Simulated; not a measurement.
# In4TeS: from a guess to a relaxed structure, part 4 of 4

Aim: relax a trial structure of In4TeS and see where it ends.

DFT PBE, scalar-relativistic, plane waves, PAW. The steps go on from the part before.

## (5) Second relaxation, mesh chosen anew

Contents of input.yaml:

```yaml
crystal:
  lattice:
    - [7.6455671649, 0.0, 0.0]
    - [-3.8227835824, 6.6212553911, 0.0]
    - [0.0, 0.0, 6.1896766839]
  atoms:
    - { symbol: In, position: [0.5290745271, 0.4709254729, 0.5] }
    - { symbol: In, position: [0.5290745271, 0.0581490542, 0.5] }
    - { symbol: In, position: [0.9418509458, 0.4709254729, 0.5] }
    - { symbol: In, position: [0.3333333333, 0.6666666667, 0.0] }
    - { symbol: Te, position: [0.0, 0.0, 0.5] }
    - { symbol: S, position: [0.3333333333, 0.6666666667, 0.5] }
basis:
  ecutwfc: 420
kpoints:
  mp_grid: { grid: [6, 6, 6] }
hamiltonian:
  xc: pbe
scf:
  occupations: { method: gaussian, width: 0.1 }
output:
  forces: true
  stress: true
  eigenvalues: true
  write_density: true
  write_potential: true
  elf: true
  volumetric_format: npy
relax:
  adjacent_minimum: "off"
  f_tol: 0.01
  max_steps: 80
  cell: { stress_tol: 0.05 }
```

Command:

```console
dft run input.yaml --threads 1 --pin off --max-ram 2560MiB --backend cpu --events-out ev --progress --plain --runs-dir out
```

Output:

```text
Warning: RAYON_NUM_THREADS=1 ignored (pool sized by the plan → 1); use --threads N
Engine: dft, aarch64-unknown-linux-gnu
Pseudopotentials: kind: paw
Pseudopotential: In, paw, valence charge 13, recommended cutoff 420 eV (normal), In.paw
Pseudopotential: Te, paw, valence charge 16, recommended cutoff 420 eV (normal), Te.paw
Pseudopotential: S, paw, valence charge 6, recommended cutoff 420 eV (normal), S.paw
Functional definition: PBE
  parameter kappa = 0.804
  parameter beta = 0.06672455060314922
  exchange = pbe_x(kappa = kappa, mu = beta*pi^2/3)
  correlation = pbe_c(beta = beta)
Crystal: 6 atoms, lattice volume = 313.342 Å³
Basis set: ecut = 420 eV, 6219 PW (Γ), exchange–correlation on 108×108×90 points (8 copies of the dense FFT grid, shifted against one another)
Bands: 45, of which v1, the nominal top of the filled ones, is band 37 counted from 1 (36 counted from 0)
Symmetry: 12 space group operations
Space group: P-6m2 (ITA 187), of the structure as read, at distance tolerance 6.8e-5 Å
k-points: 28 of 216 (time reversal used)
Non-local potential: In, projectors of the file, l = 0: 2, l = 1: 2, l = 2: 2, l = 3: 2
Non-local potential: Te, projectors of the file, l = 0: 2, l = 1: 2, l = 2: 2, l = 3: 2
Non-local potential: S, projectors of the file, l = 0: 2, l = 1: 2, l = 2: 2
PAW form: soft (Blöchl's): semilocal exchange-correlation on the pseudo side does not see the compensation charge
PAW one-centre angular grid: In, 590 points (default); XC on 64 Gauss nodes
PAW one-centre angular grid: Te, 590 points (default); XC on 64 Gauss nodes
PAW one-centre angular grid: S, 110 points (default); XC on 64 Gauss nodes
Initial density: superposition of atomic densities (neutral atoms: chi_scale 0, normalization atom), corrected by the library's trained network
Initial wavefunctions: pseudopotential atomic-orbital guess
Functional: x = pbe(κ = 0.804, μ = 0.2195149727645171), c = pbe(β = 0.06672455060314922)
SCF iter   1: F=—  HF=-30271.519354 eV  |F-HF|=—  |Δ(HF+E_count)|=         —  Δρ=4.87e-3  dr2=2.74e-1  ethr=1.77e-3  ⟨swp⟩=7.0  Hψ=5384  notcnv=0
preconditioner: auto → LDOS  [metal: Δε(μ)=0.044 eV  Ē_g=12.730 eV  σ=0.100 eV  W_gap=0.24  n_scr=46 (ndim 8)  ℏωp=16.8 eV  f_vac=0.261  D(μ)=6.58/eV (n_scr^D=44)  β→1.0]
SCF iter   2: F=—  HF=-30271.449972 eV  |F-HF|=—  |Δ(HF+E_count)|=   6.94e-2  Δρ=2.13e-3  dr2=1.73e-2  ethr=3.71e-4  ⟨swp⟩=3.6  Hψ=2418  notcnv=0  defer=69
SCF iter   3: F=—  HF=-30271.449676 eV  |F-HF|=—  |Δ(HF+E_count)|=   2.96e-4  Δρ=1.41e-3  dr2=8.87e-3  ethr=2.34e-5  ⟨swp⟩=2.0  Hψ=2150  notcnv=0  defer=69
SCF iter   4: F=—  HF=-30271.447322 eV  |F-HF|=—  |Δ(HF+E_count)|=   2.35e-3  Δρ=4.39e-4  dr2=1.49e-3  ethr=1.20e-5  ⟨swp⟩=2.0  Hψ=2020  notcnv=0  defer=69
SCF iter   5: F=—  HF=-30271.447066 eV  |F-HF|=—  |Δ(HF+E_count)|=   2.56e-4  Δρ=1.68e-4  dr2=2.12e-4  ethr=2.01e-6  ⟨swp⟩=2.9  Hψ=2059  notcnv=0  defer=69
SCF iter   6: F=—  HF=-30271.447046 eV  |F-HF|=—  |Δ(HF+E_count)|=   2.08e-5  Δρ=7.56e-5  dr2=6.68e-5  ethr=2.87e-7  ⟨swp⟩=2.0  Hψ=1937  notcnv=0  defer=69
SCF iter   7: F=—  HF=-30271.446937 eV  |F-HF|=—  |Δ(HF+E_count)|=   1.09e-4  Δρ=3.27e-5  dr2=1.01e-5  ethr=9.03e-8  ⟨swp⟩=2.7  Hψ=2174  notcnv=0  defer=69
SCF iter   8: F=—  HF=-30271.446936 eV  |F-HF|=—  |Δ(HF+E_count)|=   5.75e-7  Δρ=1.17e-5  dr2=8.35e-7  ethr=1.37e-8  ⟨swp⟩=2.0  Hψ=1343  notcnv=0  defer=69
SCF iter   9: F=-30271.446936 eV  HF=-30271.446936 eV  |F-HF|=5.31e-8  |Δ(HF+E_count)|=   2.25e-7  Δρ=4.18e-6  dr2=8.86e-8  ethr=1.35e-10  ⟨swp⟩=13.8  Hψ=9983  notcnv=0
SCF 1 converged in 9 iterations: F = -30271.446936 eV  dr2 = 8.86e-8
relax step   1: F+E_penalty+E_count = -30271.44693611 eV  Δ(F+E_penalty+E_count) = +0.000e0 eV  max|allowed force component| = 4.763e-3 eV/Å  Δτ_max = 0.0000 Å  P = -0.012 GPa  Ω = 313.342 Å³  (9 SCF iters, dr2 threshold 1.00e-7 eV, accepted)
Initial density: handed on by an earlier stage of this run
Initial wavefunctions: pseudopotential atomic-orbital guess (no wavefunctions were taken with the density)
iter 1 solved again at ethr=1.47e-7 eV; its pass at ethr=3.10e-3 eV (dr2=1.08e-4 eV) is discarded
SCF iter   1: F=—  HF=-30271.447028 eV  |F-HF|=—  |Δ(HF+E_count)|=         —  Δρ=3.92e-6  dr2=8.07e-8  ethr=1.47e-7  ⟨swp⟩=3.5  Hψ=8641  notcnv=0
preconditioner: auto → LDOS  [metal: Δε(μ)=0.001 eV  Ē_g=12.678 eV  σ=0.100 eV  W_gap=0.01  n_scr=46 (ndim 8)  ℏωp=16.8 eV  f_vac=0.266  D(μ)=8.98/eV (n_scr^D=70)  β→1.0]
SCF iter   2: F=—  HF=-30271.446936 eV  |F-HF|=—  |Δ(HF+E_count)|=   9.19e-5  Δρ=2.78e-6  dr2=3.08e-8  ethr=1.09e-10  ⟨swp⟩=3.0  Hψ=2582  notcnv=0
SCF iter   3: F=—  HF=-30271.446936 eV  |F-HF|=—  |Δ(HF+E_count)|=   7.29e-9  Δρ=1.14e-6  dr2=1.17e-8  ethr=4.16e-11  ⟨swp⟩=2.0  Hψ=2158  notcnv=0
SCF iter   4: F=—  HF=-30271.446936 eV  |F-HF|=—  |Δ(HF+E_count)|=  1.82e-11  Δρ=6.09e-7  dr2=3.27e-9  ethr=1.58e-11  ⟨swp⟩=2.0  Hψ=2135  notcnv=0
SCF iter   5: F=—  HF=-30271.446936 eV  |F-HF|=—  |Δ(HF+E_count)|=  4.33e-10  Δρ=2.45e-7  dr2=5.14e-10  ethr=4.41e-12  ⟨swp⟩=2.9  Hψ=2206  notcnv=0
SCF iter   6: F=—  HF=-30271.446936 eV  |F-HF|=—  |Δ(HF+E_count)|=    0.00e0  Δρ=1.56e-7  dr2=1.83e-10  ethr=1.00e-12  ⟨swp⟩=2.8  Hψ=2068  notcnv=0
SCF iter   7: F=-30271.446936 eV  HF=-30271.446936 eV  |F-HF|=2.91e-11  |Δ(HF+E_count)|=  3.64e-11  Δρ=4.97e-8  dr2=2.25e-11  ethr=1.00e-12  ⟨swp⟩=6.0  Hψ=6353  notcnv=0
SCF 2 converged in 7 iterations: F = -30271.446936 eV  dr2 = 2.25e-11
relax step   2: F+E_penalty+E_count = -30271.44693616 eV  Δ(F+E_penalty+E_count) = -5.492e-8 eV  max|allowed force component| = 4.752e-3 eV/Å  Δτ_max = 0.0000 Å  P = -0.012 GPa  Ω = 313.342 Å³  stress off target by 3.14e-2 GPa  SCF on the basis re-selected at this cell (its energy is not comparable with the rows above)  (7 SCF iters)
basis re-selected at this cell: Δ(F+E_penalty+E_count) = -5.492e-8 eV, ΔP = +0.000 GPa vs the last step (what re-selecting the basis moved, of the pressure what is left beyond the Pulay correction that the steps carried, after the strain that the cell walked since its last selection, with what the two solves' SCF thresholds leave and, on support functions, any second-order correction that the steps lacked; it is no measure of the basis error at this ecutwfc). This SCF's stress stands 3.14e-2 GPa from its target on what of the cell is left free (relax.cell.stress_tol is 5.00e-2 GPa) and its largest allowed force component is 4.75e-3 eV/Å (relax.f_tol is 1.00e-2 eV/Å): within both
SCF converged after 7 iterations
Free energy (F): -30271.446936 eV
Harris-Foulkes:  -30271.446936 eV  (|F-HF|=2.91e-11)
Internal energy: -30271.402046 eV  (E = F + TS)
E sigma→0 (E₀):  -30271.424491 eV
Entropy (-TS):   -0.044891 eV (-7.482 meV/atom)
Fermi energy:    2.628761 eV
--- Per-component energies (eV) ---
  E_band       = -837.243520
  E_kinetic    = 1241.119358
  E_local      = -9199.326911  (includes V_loc(G=0)·N_el)
  E_nonlocal   = 1182.265169
  E_hartree    = 4045.656397
  E_xc         = -1081.078123
  E_vxc        = -584.224185  (∫ρ·V_xc dr)
  E_paw        = -21863.628941  (= ΣΔE_a)
  E_vpaw       = -1568.389567  (= ΣTr[D̂ρ^β])
  E_aug_tail   = -0.000080  (compensation charges beyond the density's cutoff)
  E_ewald      = -4596.408915
  E_smearing   = -0.044891  (= −TS)
  E_closure    = 0.000000  (closes the sum)
  Σ components = -30271.446936   (vs F -30271.446936, Δ=0.00e0)
--- Forces (eV/Å), atoms counted from 1 ---
  atom   1  In     0.00411513    -0.00237587     0.00000000
  atom   2  In     0.00000000     0.00475174     0.00000000
  atom   3  In    -0.00411513    -0.00237587     0.00000000
  atom   4  In    -0.00000000     0.00000000     0.00000000
  atom   5  Te    -0.00000000     0.00000000     0.00000000
  atom   6  S     -0.00000000     0.00000000     0.00000000
  max |Σ_I F_I| component: 7.03e-17 eV/Å
--- Stress (GPa, compression-positive) ---
       -0.031409      -0.000000       0.000000
       -0.000000      -0.031409       0.000000
        0.000000       0.000000       0.026272
  P = ⅓ Tr σ = -0.0122 GPa (-0.122 kbar)
--- Band table (eV; the first three rows and the last of 28) ---
  k-point 0: bands = ["-32.8316", "-32.8316", "-32.8214", "-32.8214", "-32.8185", "-12.4165", "-12.4165", "-12.3917", "-12.3472", "-12.3472", "-12.0767", "-11.7905", "-11.7905", "-11.7688", "-11.7274", "-11.7208", "-11.7208", "-11.6614", "-11.6466", "-11.6466", "-11.6394", "-11.6394", "-11.5884", "-11.5884", "-11.4657", "-9.7588", "-6.6212", "-2.7734", "-2.3787", "-2.3787", "-1.6605", "-0.9402", "0.5110", "0.5110", "2.2734", "2.5942", "2.5942", "4.1044", "4.3375", "4.3375", "4.5856", "4.9712", "4.9712", "6.3859", "6.8225"]
  k-point 1: bands = ["-32.8316", "-32.8316", "-32.8214", "-32.8214", "-32.8185", "-12.4164", "-12.4164", "-12.3780", "-12.3472", "-12.3472", "-12.0860", "-11.7905", "-11.7905", "-11.7686", "-11.7274", "-11.7210", "-11.7210", "-11.6614", "-11.6464", "-11.6464", "-11.6395", "-11.6395", "-11.5883", "-11.5883", "-11.4657", "-9.7640", "-6.6195", "-2.7698", "-2.3627", "-2.3627", "-2.1650", "-0.1825", "0.5224", "0.5224", "2.1920", "2.6035", "2.6035", "3.7996", "3.7996", "3.9287", "4.5682", "5.5060", "5.5060", "6.7608", "6.8432"]
  k-point 2: bands = ["-32.8316", "-32.8316", "-32.8214", "-32.8214", "-32.8185", "-12.4164", "-12.4164", "-12.3472", "-12.3472", "-12.3472", "-12.1078", "-11.7904", "-11.7904", "-11.7681", "-11.7274", "-11.7213", "-11.7213", "-11.6614", "-11.6460", "-11.6460", "-11.6399", "-11.6399", "-11.5883", "-11.5883", "-11.4657", "-9.7744", "-6.6161", "-2.7861", "-2.6012", "-2.3299", "-2.3299", "0.5457", "0.5457", "0.9470", "2.0415", "2.6290", "2.6290", "3.2628", "3.2628", "3.6699", "4.4170", "5.7495", "5.8536", "5.8536", "6.7628"]
  k-point 27: bands = ["-32.8316", "-32.8316", "-32.8214", "-32.8214", "-32.8185", "-12.4164", "-12.4164", "-12.3473", "-12.3473", "-12.3291", "-11.9477", "-11.8756", "-11.7721", "-11.7598", "-11.7206", "-11.7194", "-11.7130", "-11.7113", "-11.6629", "-11.6514", "-11.6482", "-11.6439", "-11.6422", "-11.6018", "-11.4817", "-9.7394", "-6.6254", "-3.4791", "-2.8266", "-2.3566", "-0.5956", "-0.4822", "1.6393", "1.9091", "2.0785", "2.1331", "2.2161", "2.6235", "3.2854", "4.1265", "4.3919", "5.0019", "5.0054", "5.1754", "5.5300"]
--- Relaxed structure (1 steps of the walk, 1 accepted, 1 SCFs on fresh bases) ---
  F+E_penalty+E_count = -30271.44693616 eV   max|allowed force component| = 4.752e-3 eV/Å   (the final SCF, on the basis selected at the relaxed cell)
  cell:  # Å, volume = 313.3416 Å³
    - [7.645567164874846, -2.8867569266216395e-11, 0.0]
    - [-3.822783582412423, 6.621255391136217, 0.0]
    - [0.0, 0.0, 6.1896766839]
  atoms:
    - { symbol: In, position: [0.5290745271, 0.47092547289999986, 0.4999999999999999] }
    - { symbol: In, position: [0.5290745271000001, 0.058149054199999994, 0.4999999999999999] }
    - { symbol: In, position: [0.9418509458, 0.4709254728999999, 0.4999999999999999] }
    - { symbol: In, position: [0.3333333333333333, 0.6666666666666666, 0.0] }
    - { symbol: Te, position: [6.1679056930800226e-18, -3.315249309626613e-17, 0.4999999999999999] }
    - { symbol: S, position: [0.3333333333333333, 0.6666666666666666, 0.4999999999999999] }
```

Wall time 91 s (1 thread of Arm Neoverse V2, shared host); peak memory 0.65 GiB.

The steps of the relaxation:

```csv
step,E - E(step 1) (eV/cell),largest force component (eV/Å),pressure (GPa),volume (Å³)
1,0.0000,0.0048,-0.01,313.34
2,0.0000,0.0048,-0.01,313.34
```

Step 1 is the start. Step 2 repeats the geometry before it on a plane-wave basis chosen anew for that cell, so its energy need not be comparable with the rows above.

|  | before | after | change |
| --- | --- | --- | --- |
| a (Å) | 7.646 | 7.646 | 0.0 % |
| b (Å) | 7.646 | 7.646 | 0.0 % |
| c (Å) | 6.190 | 6.190 | 0.0 % |
| volume (Å³/atom) | 52.22 | 52.22 | 0.0 % |
| shortest distance (Å) | 2.592 | 2.592 | 0.0 % |
| space group (0.01 Å) | P-6m2 | P-6m2 | same |

Forces and stress were held to the start's 12 operations: a distortion of lower symmetry was not tested.

Density in a lattice plane of the grid's cell (edges 7.65 and 7.65 Å, at 0.500 of the third edge), which holds In and Te and S.

Ten even steps from ' ' (0.04 e/Å³) to '@' (16.91 e/Å³):
```
++::                  ..                    ::++
                                            ....
                                                
                                                
                                                
                                                
                                                
                                                
::..                    ..::::..            ..::
--..                  ..==**==..          ..==++
::                    ::++++::            --**++
                      ::--::            ..::--..
                                                
                                                
                                                
                                                
                          ......                
  ....                  --++==..                
++++::                ::****--                ::
@@**..                ::--::                ..**
```
Columns run along the first of these edges and rows up along the second, over one cell in 24 and 20 even steps from the bottom left corner. Atoms in the plane (fractional): In at (0.53, 0.47), In at (0.53, 0.06), In at (0.94, 0.47), Te at (0.00, 1.00), S at (0.33, 0.67).

ELF in the same plane.

Values, 12 rows by 12 columns:
```
0.28 0.60 0.51 0.10 0.19 0.23 0.23 0.19 0.09 0.51 0.60 0.29
0.66 0.51 0.09 0.17 0.53 0.66 0.52 0.15 0.07 0.51 0.67 0.59
0.25 0.10 0.17 0.73 0.79 0.80 0.73 0.16 0.09 0.24 0.44 0.44
0.23 0.19 0.53 0.79 0.01 0.79 0.53 0.19 0.23 0.20 0.16 0.20
0.27 0.23 0.66 0.80 0.79 0.66 0.22 0.27 0.30 0.31 0.30 0.29
0.02 0.23 0.52 0.73 0.53 0.22 0.04 0.02 0.31 0.33 0.30 0.03
0.27 0.19 0.15 0.16 0.19 0.27 0.02 0.25 0.32 0.32 0.25 0.02
0.23 0.09 0.07 0.09 0.23 0.30 0.31 0.32 0.20 0.32 0.31 0.30
0.25 0.51 0.51 0.24 0.20 0.31 0.33 0.32 0.32 0.33 0.31 0.21
0.66 0.60 0.67 0.44 0.16 0.30 0.30 0.25 0.31 0.31 0.17 0.44
0.28 0.29 0.59 0.44 0.20 0.29 0.03 0.02 0.30 0.21 0.44 0.59
0.02 0.28 0.66 0.25 0.23 0.27 0.02 0.27 0.23 0.25 0.66 0.28
```
Columns run along the first of these edges and rows up along the second, over one cell in 12 and 12 even steps from the bottom left corner. Atoms in the plane (fractional): In at (0.53, 0.47), In at (0.53, 0.06), In at (0.94, 0.47), Te at (0.00, 1.00), S at (0.33, 0.67).

Both are smooth fields of the valence electrons: close to the nuclei they are not physical.

The highest ELF values outside the cores: 0.87 in the shell around S, 0.9 Å from S; 0.75 beside Te, off the lines to its neighbours, 1.4 Å from Te.

## (6) Summary of results

What follows sums up all 4 parts. Changes of volume or cell count from the first structure of part 1.

| quantity | value |
| --- | --- |
| symmetry at the end (tolerance 0.05 Å) | space group P-6m2 (No. 187) |
| conventional cell | a = 7.646 Å, b = 7.646 Å, c = 6.190 Å, α = 90.00°, β = 90.00°, γ = 120.00° |
| volume | 52.22 Å³/atom |
| energy over the elements | +0.33 eV/atom |
| gap on the mesh | none (metal) |

In words: The space group P-6m2 (No. 187) is kept, and the volume per atom grows by 73.0 % from the first guess. The formation energy is positive, so the separate elements lie lower. No finished test with a distortion of lower symmetry is shown, so the end may be a saddle point. Spin-orbit coupling is left out for Te.
